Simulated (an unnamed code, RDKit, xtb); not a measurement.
**C4H8AlF: which of the isomers drawn lies lowest?**

A sample of isomers of C4H8AlF is drawn. Aim: find which of them has the lowest free energy at 298.15 K, then its properties. The sample is small against all isomers, and the most stable one of this formula need not be in it.

The funnel: GFN2-xTB relaxations, single points with a density functional, relaxations at r2SCAN-D4/def2-SVP, harmonic vibrations (at GFN2-xTB), and a last energy at a higher level. All values are calculated.

1 further run of the same task is left out (set aside as unsound or not needed).

### Step 1. Drawing up candidates

Isomers were taken from a list of plausible structures; this is a sample, not all of them. That gives 6 candidates.

```csv
label,SMILES,spin
c640,F/C=C\C[CH2][AlH2],singlet
c736,[CH3][Al]([CH3])/[CH]=C\F,singlet
c796,C=[C](C)[Al]([CH3])[F],singlet
c846,CC/C=[CH]/[AlH][F],singlet
c926,C/C(=C/F)[CH2][AlH2],singlet
c972,[F][AlH][CH]1CCC1,singlet
```

Candidates are built by distance geometry, with a force field where one applies, in up to four conformers (letters a to d).

### Step 2. Search with GFN2-xTB

All 10 starts are relaxed the same way. One of them, c796a (taken from a list of plausible isomers, embedded by distance geometry and UFF), in full:

start.xyz reads:

```xyz
14
c796a
C     -1.700438     1.015042    -1.443525
C     -0.687305     0.611941    -0.570695
C     -0.684901     1.121387     0.827537
C      2.257476    -0.992985    -0.097897
Al     0.771115    -0.454422    -1.295581
F      0.780967    -1.001233    -3.007122
H     -1.737106     0.702931    -2.417468
H     -2.455967     1.687484    -1.080603
H     -0.130451     0.391534     1.458394
H     -1.683010     1.188712     1.239101
H     -0.189512     2.119706     0.862237
H      2.793998    -0.115505     0.309679
H      3.039322    -1.578556    -0.649734
H      1.848033    -1.590639     0.792264
```

Command:

```sh
$ xtb start.xyz --gfn 2 --opt
```

What it wrote, cut to the lines that bear on the results:

```text
* xtb version 6.7.1
[...]
          :  # basis functions                  38          :
[...]
          :  # electrons                        34          :
[...]
          :  Hamiltonian                  GFN2-xTB          :
[...]
          :  net charge                          0          :
          :  unpaired electrons                  0          :
[...]
   *** convergence criteria satisfied after 14 iterations ***
[...]
   *** GEOMETRY OPTIMIZATION CONVERGED AFTER 24 ITERATIONS ***
[...]
   *** convergence criteria satisfied after 3 iterations ***
[...]
         ::                     SUMMARY                     ::
         :::::::::::::::::::::::::::::::::::::::::::::::::::::
         :: total energy             -18.474576242823 Eh    ::
         :: gradient norm              0.000908148978 Eh/a0 ::
         :: HOMO-LUMO gap              4.098023362814 eV    ::
         ::.................................................::
         :: SCC energy               -18.706895572347 Eh    ::
         :: -> isotropic ES            0.041103268634 Eh    ::
         :: -> anisotropic ES          0.003654898626 Eh    ::
         :: -> anisotropic XC          0.004152972001 Eh    ::
         :: -> dispersion             -0.007151696884 Eh    ::
         :: repulsion energy           0.232319329524 Eh    ::
         :: add. restraining           0.000000000000 Eh    ::
         :: total charge              -0.000000000000 e     ::
         :::::::::::::::::::::::::::::::::::::::::::::::::::::
[...]
        17        2.0000           -0.3703240             -10.0770 (HOMO)
        18                         -0.2197244              -5.9790 (LUMO)
[...]
     #   Z          covCN         q      C6AA      α(0)
     1   6          2.890    -0.080    30.005     8.981
     2   6          2.794    -0.081    30.003     8.973
     3   6          3.766    -0.105    22.542     6.767
     4   6          3.609    -0.214    25.379     7.276
     5  13          2.411     0.360    99.347    20.748
     6   9          0.672    -0.275    12.058     4.099
     7   1          0.925     0.057     2.236     2.338
     8   1          0.925     0.032     2.560     2.502
     9   1          0.924     0.043     2.414     2.430
    10   1          0.925     0.040     2.447     2.446
    11   1          0.924     0.044     2.402     2.424
    12   1          0.924     0.055     2.259     2.351
    13   1          0.924     0.070     2.084     2.257
    14   1          0.924     0.055     2.255     2.348
[...]
     #   Z sym  total        # sym  WBO       # sym  WBO       # sym  WBO
 ---------------------------------------------------------------------------
     1   6      3.992 --     2      1.876     8      0.966     7      0.949
                             5      0.138
     2   6      3.934 --     1      1.876     3      1.014     5      0.930
     3   6      3.997 --     2      1.014    10      0.979     9      0.969
                            11      0.966
     4   6      3.934 --     5      1.036    12      0.932    14      0.928
                            13      0.920
     5  13      3.624 --     6      1.218     4      1.036     2      0.930
                             1      0.138
     6   9      1.282 --     5      1.218
     7   1      0.996 --     1      0.949
     8   1      0.995 --     1      0.966
     9   1      0.998 --     3      0.969
[...]
molecular dipole:
                 x           y           z       tot (Debye)
 q only:        0.154       0.170       0.780
   full:        0.171       0.219       0.967       2.557
molecular quadrupole (traceless):
[...]
          | TOTAL ENERGY              -18.474576242823 Eh   |
          | GRADIENT NORM               0.000908148978 Eh/α |
          | HOMO-LUMO GAP               4.098023362814 eV   |
           -------------------------------------------------
[...]
```

### Step 3. What the search left

10 of the 10 relaxations converged; 1 ended on a minimum already found. 9 distinct structures remain:

```csv
label,start,SMILES after,spin,energy (kcal/mol),note
c972a,drawn,[F][AlH][CH]1CCC1,singlet,0.0,
c846a,drawn,CC/C=[CH]/[AlH][F],singlet,3.6,
c796a,drawn,C=[C](C)[Al]([CH3])[F],singlet,17.0,
c926a,drawn,[CH3][C]1[CH][F][AlH2][CH2]1 ‡,singlet,47.1,bonds changed
c640d,drawn,[CH]1[CH][F][AlH2][CH2][CH2]1 ‡,singlet,54.5,bonds changed
c640c,drawn,F/C=C\C[CH2][AlH2],singlet,67.6,
c640b,drawn,F/C=C\C[CH2][AlH2],singlet,67.6,
c640a,drawn,F/C=C\C[CH2][AlH2],singlet,68.0,
c736b,drawn,[CH3][Al]([CH3])/[CH]=C\F,singlet,83.5,
```

‡ marks the bonded skeleton alone, with all bonds drawn single: no Lewis structure was assigned that passes a check against the bond lengths.

### Step 4. Second filter: single points

A choice of the minima (the low ones first, few conformers of a pattern, up to a cap) and the lowest that fell apart get a single point at r2SCAN-D4/def2-SVP on the tight-binding geometry, and one at HF/STO-3G for comparison. The lowest singlets are also tried as triplets at the same geometry (label ending in t). The first, c972a:

input.yaml reads:

```yaml
basis:
  gaussian:
    orbitals: def2-SVP
crystal:
  periodic: [false, false, false]
  atoms:
    - symbol: C
      position_ang: [0.359020, 0.604457, 1.280529]
    - symbol: C
      position_ang: [-0.428345, -0.718974, 1.502203]
    - symbol: C
      position_ang: [0.886696, -1.419787, 1.856487]
    - symbol: C
      position_ang: [1.656551, -0.252595, 1.231101]
    - symbol: Al
      position_ang: [-0.099280, 1.716635, -0.323035]
    - symbol: F
      position_ang: [-0.148635, 1.063180, -1.835907]
    - symbol: H
      position_ang: [-0.428396, 3.208675, -0.276458]
    - symbol: H
      position_ang: [0.349656, 1.186408, 2.210358]
    - symbol: H
      position_ang: [-0.856203, -1.111378, 0.576992]
    - symbol: H
      position_ang: [-1.201340, -0.701042, 2.269453]
    - symbol: H
      position_ang: [1.048469, -2.401105, 1.412514]
    - symbol: H
      position_ang: [1.041694, -1.487613, 2.932549]
    - symbol: H
      position_ang: [1.969861, -0.479173, 0.209565]
    - symbol: H
      position_ang: [2.511929, 0.129614, 1.786741]
hamiltonian:
  xc: {name: r2SCAN}
  dispersion: d4
scf:
  lower_state_search: off
```

Command:

```sh
$ dft run input.yaml --threads 2 --pin off --max-ram 4350MiB --events-out events.jsonl --progress --plain --runs-dir runs
```

What it wrote, cut to the lines that bear on the results:

```text
Warning: RAYON_NUM_THREADS=2 ignored (pool sized by the plan → 2); use --threads N
Functional definition: r2SCAN
  name "r2SCAN"
[...]
1437 factors; their error is unknown
[...]
mean field -13581.30089169 eV, -499.1036020334 hartree, gradient 8.6e-6 eV, S^2 0.000000; 0 other end points of the search recorded, 0 dependent functions left out
reference -13581.30090524 eV, -499.1036025312 hartree; 27, 27 occupied and 101, 101 virtual orbitals, 1437 factors
Total energy: -13581.37514929 eV, -499.1063309496 hartree
Checks for a lower state left out: stability, starts, cluster_reference, orbital_swaps, neighbouring_geometries, increment
```

Wall time 3.3 s (2 threads of Arm Neoverse V1, shared host); peak memory 0.16 GiB.

Relative energies in kcal/mol, each column from its lowest structure that stays in one piece:

```csv
label,SMILES,spin,GFN2-xTB,HF/STO-3G,r2SCAN-D4/def2-SVP
c796a,C=[C](C)[Al]([CH3])[F],singlet,17.0,3.1,0.0
c846a,CC/C=[CH]/[AlH][F],singlet,3.6,14.3,8.9
c972a,[F][AlH][CH]1CCC1,singlet,0.0,0.0,19.3
c926a,[CH3][C]1[CH][F][AlH2][CH2]1 ‡,singlet,47.1,30.2,60.2
c796at,C=[C](C)[Al]([CH3])[F],triplet,–,–,88.3
c846at,CC/C=[CH]/[AlH][F],triplet,–,–,97.9
c972at,[F][AlH][CH]1CCC1,triplet,–,–,121.7
```

‡ marks the bonded skeleton alone, with all bonds drawn single: no Lewis structure was assigned that passes a check against the bond lengths.

### Step 5. Third filter: density-functional geometries

3 candidates are relaxed at r2SCAN-D4/def2-SVP (chosen among the lowest in one piece). The first, c796a:

input.yaml reads:

```yaml
crystal:
  periodic: [false, false, false]
  atoms:
    - {symbol: C, position_ang: [-1.715211, 0.959883, -1.423051]}
    - {symbol: C, position_ang: [-0.723369, 0.686835, -0.576465]}
    - {symbol: C, position_ang: [-0.728317, 1.186412, 0.841795]}
    - {symbol: C, position_ang: [2.338100, -1.025595, -0.136457]}
    - {symbol: Al, position_ang: [0.783484, -0.434051, -1.229457]}
    - {symbol: F, position_ang: [0.702203, -0.898825, -2.816849]}
    - {symbol: H, position_ang: [-1.690692, 0.595867, -2.442085]}
    - {symbol: H, position_ang: [-2.583190, 1.547935, -1.150261]}
    - {symbol: H, position_ang: [-0.488823, 0.374211, 1.528581]}
    - {symbol: H, position_ang: [-1.692939, 1.613866, 1.115847]}
    - {symbol: H, position_ang: [0.039772, 1.951402, 0.965356]}
    - {symbol: H, position_ang: [2.804630, -0.202692, 0.411296]}
    - {symbol: H, position_ang: [3.108528, -1.473508, -0.772761]}
    - {symbol: H, position_ang: [2.068047, -1.776344, 0.611098]}
basis:
  gaussian: {orbitals: def2-SVP}
hamiltonian: {xc: {name: r2SCAN}, dispersion: d4}
scf: {lower_state_search: off}
relax: {f_tol: 0.006}
```

Command:

```sh
$ dft run input.yaml --threads 2 --pin off --max-ram 4350MiB --events-out events.jsonl --progress --plain --runs-dir runs
```

What it wrote, cut to the lines that bear on the results:

```text
Warning: RAYON_NUM_THREADS=2 ignored (pool sized by the plan → 2); use --threads N
[...]
[... 2 set-up lines as earlier in the session ...]
[...]
1437 factors; their error is unknown
[...]
mean field -13582.13939094 eV, -499.1344163123 hartree, gradient 3.8e-6 eV, S^2 0.000000; 0 other end points of the search recorded, 0 dependent functions left out
[...]
reference -13582.13940373 eV, -499.1344167825 hartree; 27, 27 occupied and 101, 101 virtual orbitals, 1437 factors
relax step   1: F+E_penalty+E_count = -13582.21074093 eV  Δ(F+E_penalty+E_count) = +0.000e0 eV  max|allowed force component| = 1.079e0 eV/Å  Δτ_max = 0.0000 Å  (19 SCF iters, accepted)
[...]
relax step   4: F+E_penalty+E_count = -13582.28679781 eV  Δ(F+E_penalty+E_count) = -1.674e-3 eV  max|allowed force component| = 1.911e-1 eV/Å  Δτ_max = 0.0702 Å  (21 SCF iters, accepted)
[...]
Atom 5 at     0.636390    -0.909524    -2.801139 Å, force    -0.001850    -0.001931    -0.002294 eV/Å
Atom 6 at    -1.637399     0.524001    -2.454463 Å, force     0.000681     0.002226     0.000405 eV/Å
Atom 7 at    -2.552469     1.513997    -1.165259 Å, force     0.003383     0.001009    -0.000877 eV/Å
Atom 8 at    -0.718336     0.388254     1.613178 Å, force     0.000136     0.000972    -0.000896 eV/Å
Atom 9 at    -1.662567     1.791089     1.044290 Å, force     0.001402    -0.001304    -0.000279 eV/Å
Atom 10 at     0.119915     1.846621     1.090390 Å, force    -0.001852    -0.001287    -0.000558 eV/Å
Atom 11 at     2.787783    -0.175184     0.387802 Å, force    -0.001566     0.000026     0.000658 eV/Å
Atom 12 at     3.139729    -1.428075    -0.830981 Å, force    -0.000424     0.000630     0.001926 eV/Å
Atom 13 at     2.071766    -1.781205     0.542255 Å, force     0.000124    -0.000572    -0.000379 eV/Å
Dipole moment:     0.046598     0.109604     0.396282 e Å
Checks for a lower state left out: stability, starts, cluster_reference, orbital_swaps, neighbouring_geometries, increment
```

It took 53 s on 2 threads of Arm Neoverse V1, shared host; peak memory 0.16 GiB.

Energy change by step (eV): 0.0000, -0.0667, -0.0744, -0.0761, -0.0793, -0.0797, -0.0801, -0.0805, -0.0696, -0.0807, -0.0808, -0.0804, -0.0808, -0.0809, -0.0809.

After the run. Bond lengths: C1–C2 1.350 Å, C2–C3 1.508 Å, C2–Al5 1.949 Å, C4–Al5 1.943 Å, Al5–F6 1.675 Å, C1–H7 1.097 Å, C1–H8 1.102 Å, C3–H9 1.104 Å, C3–H10 1.104 Å, C3–H11 1.104 Å, C4–H12 1.104 Å, C4–H13 1.102 Å, C4–H14 1.105 Å. Some angles: C1–C2–C3 121.1°, C1–C2–Al5 115.6°, C3–C2–Al5 123.4°, C2–Al5–C4 126.4°, C2–Al5–F6 114.5°, C4–Al5–F6 119.0°, C2–C1–H7 121.9°, C2–C1–H8 122.0°, C2–C3–H9 111.5°, C2–C3–H10 112.2°.

### Step 6. The relaxed candidates

```csv
label,spin,r2SCAN-D4/def2-SVP (kcal/mol),"r2SCAN-D4/def2-SVP, relaxed (kcal/mol)",time
c796a,singlet,0.0,0.0,53 s
c846a,singlet,8.9,8.5,52 s
c972a,singlet,19.3,18.5,33 s
```

c796a: Bond lengths: C1–C2 1.350 Å, C2–C3 1.508 Å, C2–Al5 1.949 Å, C4–Al5 1.943 Å, Al5–F6 1.675 Å, C1–H7 1.097 Å, C1–H8 1.102 Å, C3–H9 1.104 Å, C3–H10 1.104 Å, C3–H11 1.104 Å, C4–H12 1.104 Å, C4–H13 1.102 Å, C4–H14 1.105 Å. Some angles: C1–C2–C3 121.1°, C1–C2–Al5 115.6°, C3–C2–Al5 123.4°, C2–Al5–C4 126.4°, C2–Al5–F6 114.5°, C4–Al5–F6 119.0°, C2–C1–H7 121.9°, C2–C1–H8 122.0°, C2–C3–H9 111.5°, C2–C3–H10 112.2°.

c846a: Bond lengths: C1–C2 1.532 Å, C2–C3 1.498 Å, C3–C4 1.353 Å, C4–Al5 1.925 Å, Al5–F6 1.673 Å, C1–H7 1.101 Å, C1–H8 1.101 Å, C1–H9 1.102 Å, C2–H10 1.107 Å, C2–H11 1.103 Å, C3–H12 1.103 Å, C4–H13 1.102 Å, Al5–H14 1.581 Å. Some angles: C1–C2–C3 112.5°, C2–C3–C4 126.5°, C3–C4–Al5 119.7°, C4–Al5–F6 115.2°, C1–C2–H10 108.7°, C1–C2–H11 110.6°, C3–C2–H10 108.4°, C3–C2–H11 109.7°, C2–C1–H7 111.0°, C2–C1–H8 111.1°.

c972a: Bond lengths: C1–C2 1.569 Å, C2–C3 1.543 Å, C1–C4 1.569 Å, C3–C4 1.543 Å, C1–Al5 1.951 Å, Al5–F6 1.673 Å, Al5–H7 1.585 Å, C1–H8 1.106 Å, C2–H9 1.104 Å, C2–H10 1.102 Å, C3–H11 1.103 Å, C3–H12 1.103 Å, C4–H13 1.104 Å, C4–H14 1.102 Å. Some angles: C1–C2–C3 88.9°, C2–C1–C4 86.7°, C2–C1–Al5 119.1°, C4–C1–Al5 119.1°, C2–C3–C4 88.5°, C1–C4–C3 88.9°, C1–Al5–F6 115.5°, C1–C2–H9 111.9°, C1–C2–H10 117.5°, C3–C2–H9 111.0°.

### Step 7. Vibrations and thermal terms

The lowest few in one piece go on as finalists. In this search the thermal terms come from GFN2-xTB at its own nearest minimum. The first, c796a:

start.xyz reads:

```xyz
14
c796a
C     -1.668752     0.910709    -1.428331
C     -0.683338     0.660044    -0.540273
C     -0.747240     1.200678     0.865709
C      2.347671    -1.004052    -0.193162
Al     0.789069    -0.431957    -1.203427
F      0.636390    -0.909524    -2.801139
H     -1.637399     0.524001    -2.454463
H     -2.552469     1.513997    -1.165259
H     -0.718336     0.388254     1.613178
H     -1.662567     1.791089     1.044290
H      0.119915     1.846621     1.090390
H      2.787783    -0.175184     0.387802
H      3.139729    -1.428075    -0.830981
H      2.071766    -1.781205     0.542255
```

Command:

```sh
$ xtb start.xyz --gfn 2 --ohess tight
```

What it wrote, cut to the lines that bear on the results:

```text
* xtb version 6.7.1
[...]
          :  # basis functions                  38          :
[...]
          :  # electrons                        34          :
[...]
          :  Hamiltonian                  GFN2-xTB          :
[...]
          :  net charge                          0          :
          :  unpaired electrons                  0          :
[...]
   *** convergence criteria satisfied after 14 iterations ***
[...]
   *** GEOMETRY OPTIMIZATION CONVERGED AFTER 10 ITERATIONS ***
[...]
   *** convergence criteria satisfied after 3 iterations ***
[...]
         ::                     SUMMARY                     ::
         :::::::::::::::::::::::::::::::::::::::::::::::::::::
         :: total energy             -18.474598194120 Eh    ::
         :: gradient norm              0.000204292554 Eh/a0 ::
         :: HOMO-LUMO gap              4.105170106151 eV    ::
         ::.................................................::
         :: SCC energy               -18.707134413956 Eh    ::
         :: -> isotropic ES            0.041204118434 Eh    ::
         :: -> anisotropic ES          0.003621319031 Eh    ::
         :: -> anisotropic XC          0.004081782552 Eh    ::
         :: -> dispersion             -0.007130189022 Eh    ::
         :: repulsion energy           0.232536219837 Eh    ::
         :: add. restraining           0.000000000000 Eh    ::
         :: total charge               0.000000000000 e     ::
         :::::::::::::::::::::::::::::::::::::::::::::::::::::
[...]
        17        2.0000           -0.3704404             -10.0802 (HOMO)
        18                         -0.2195783              -5.9750 (LUMO)
[...]
molecular dipole:
                 x           y           z       tot (Debye)
 q only:        0.165       0.180       0.777
   full:        0.184       0.228       0.960       2.550
molecular quadrupole (traceless):
[...]
          | TOTAL ENERGY              -18.474598194121 Eh   |
          | TOTAL ENTHALPY            -18.360573513639 Eh   |
          | TOTAL FREE ENERGY         -18.404479750388 Eh   |
          | GRADIENT NORM               0.000204163384 Eh/α |
[...]
```

### Step 8. Zero-point energy and free-energy terms

As xtb prints them, at 298.15 K, with its own treatment of low modes:

```csv
label,SMILES,spin,lowest mode (cm⁻¹),zero-point (kcal/mol),G − E (kcal/mol)
c796a,C=[C](C)[Al]([CH3])[F],singlet,25i,65.3,44.0
c846a,CC/C=[CH]/[AlH][F],singlet,50,66.0,44.8
c972a,[F][AlH][CH]1CCC1,singlet,38,67.2,46.8
```

c796a keeps an imaginary mode, a small one that points to a nearly free motion; the harmonic terms are rough for it.

### Step 9. Energies at the top level

Each finalist gets a single point at CCSD(T)/def2-SVP + MP2/def2-TZVPP - MP2/def2-SVP.

c796a, CCSD(T)/def2-SVP:

input.yaml reads:

```yaml
crystal:
  periodic: [false, false, false]
  atoms:
    - {symbol: C, position_ang: [-1.668752, 0.910709, -1.428331]}
    - {symbol: C, position_ang: [-0.683338, 0.660044, -0.540273]}
    - {symbol: C, position_ang: [-0.747240, 1.200678, 0.865709]}
    - {symbol: C, position_ang: [2.347671, -1.004052, -0.193162]}
    - {symbol: Al, position_ang: [0.789069, -0.431957, -1.203427]}
    - {symbol: F, position_ang: [0.636390, -0.909524, -2.801139]}
    - {symbol: H, position_ang: [-1.637399, 0.524001, -2.454463]}
    - {symbol: H, position_ang: [-2.552469, 1.513997, -1.165259]}
    - {symbol: H, position_ang: [-0.718336, 0.388254, 1.613178]}
    - {symbol: H, position_ang: [-1.662567, 1.791089, 1.044290]}
    - {symbol: H, position_ang: [0.119915, 1.846621, 1.090390]}
    - {symbol: H, position_ang: [2.787783, -0.175184, 0.387802]}
    - {symbol: H, position_ang: [3.139729, -1.428075, -0.830981]}
    - {symbol: H, position_ang: [2.071766, -1.781205, 0.542255]}
basis:
  gaussian: {orbitals: def2-SVP}
total_charge: 0
correlation: {method: ccsd_t, frozen_orbitals: {F: 1, Al: 5, C: 1, H: 0}}
```

Command:

```sh
$ dft run input.yaml --threads 2 --pin off --max-ram 4350MiB --events-out events.jsonl --progress --plain --runs-dir runs
```

What it wrote, cut to the lines that bear on the results:

```text
Warning: RAYON_NUM_THREADS=2 ignored (pool sized by the plan → 2); use --threads N
Functional definition: HF
  name "HF"
[...]
1291 factors; integrals over basis functions are off by at most 1.2e-3 eV
[...]
mean field -13531.82270258 eV, -497.2853121211 hartree, gradient 1.8e-6 eV, S^2 0.000000; 0 other end points of the search recorded, 0 dependent functions left out; unrestricted orbitals would lower it
10 core orbitals not correlated: weight in the atoms' cores, before any rotation towards them, 1.000 or more for the frozen orbitals, at most 0.000 for the correlated occupied ones
reference -13531.82270258 eV, -497.2853121211 hartree; 17, 17 occupied and 101, 101 virtual orbitals, 1291 factors
second order -21.80720419 eV of doubles, -0.00000000 eV of singles
cycle   1  -22.68963384 eV  change   -8.8e-1 eV  update   1.1e-1
[...]
cycle   9  -23.39400457 eV  change   -1.0e-5 eV  update   2.4e-5
perturbative correction -0.67487887 eV, -0.0248013410 hartree
Total energy: -13555.89158602 eV, -498.1698272729 hartree
```

It took 26 s on 2 threads of Arm Neoverse V1, shared host; peak memory 0.82 GiB.

(Continued in part 2 of 2.)
